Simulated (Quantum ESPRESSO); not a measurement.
Crystal: Mo.

```
Mo
1.0
    -1.53000    1.53000    1.53000
     1.53000   -1.53000    1.53000
     1.53000    1.53000   -1.53000
Mo
1
Direct
  0.00000 0.00000 0.00000
```

The cell was built by a generator and needn't be a form met in nature.

Program: Quantum ESPRESSO 7.5. Alike in all runs: task single point; no spin polarisation; cell as given; k mesh 18 × 18 × 18; cutoff (eV) 612; smearing methfessel-paxton 0.1 eV.

Task: Order these runs on this cell by their pressure, lowest first.
A. level PBE; potentials or basis GBRV 1.5 PBE
B. level LDA; potentials or basis GBRV 1.5 LDA; form of the LDA correlation PZ81
C. level PBEsol; potentials or basis GBRV 1.5 PBEsol

Result: B (15.7 GPa), C (20.8 GPa), A (30.0 GPa).

Caveats: so large a pressure means that the cell lies far from this level's equilibrium, or that cutoff or potentials fall short (some runs); the pressure on the cell as given is tens of GPa (some runs).

Cost: 3 timed runs behind this took 10 to 15 s of wall time each, on one thread of Intel Xeon 6975P-C (Granite Rapids) or Intel Xeon Platinum 8375C (Ice Lake). The hosts were shared, so the times are rough.
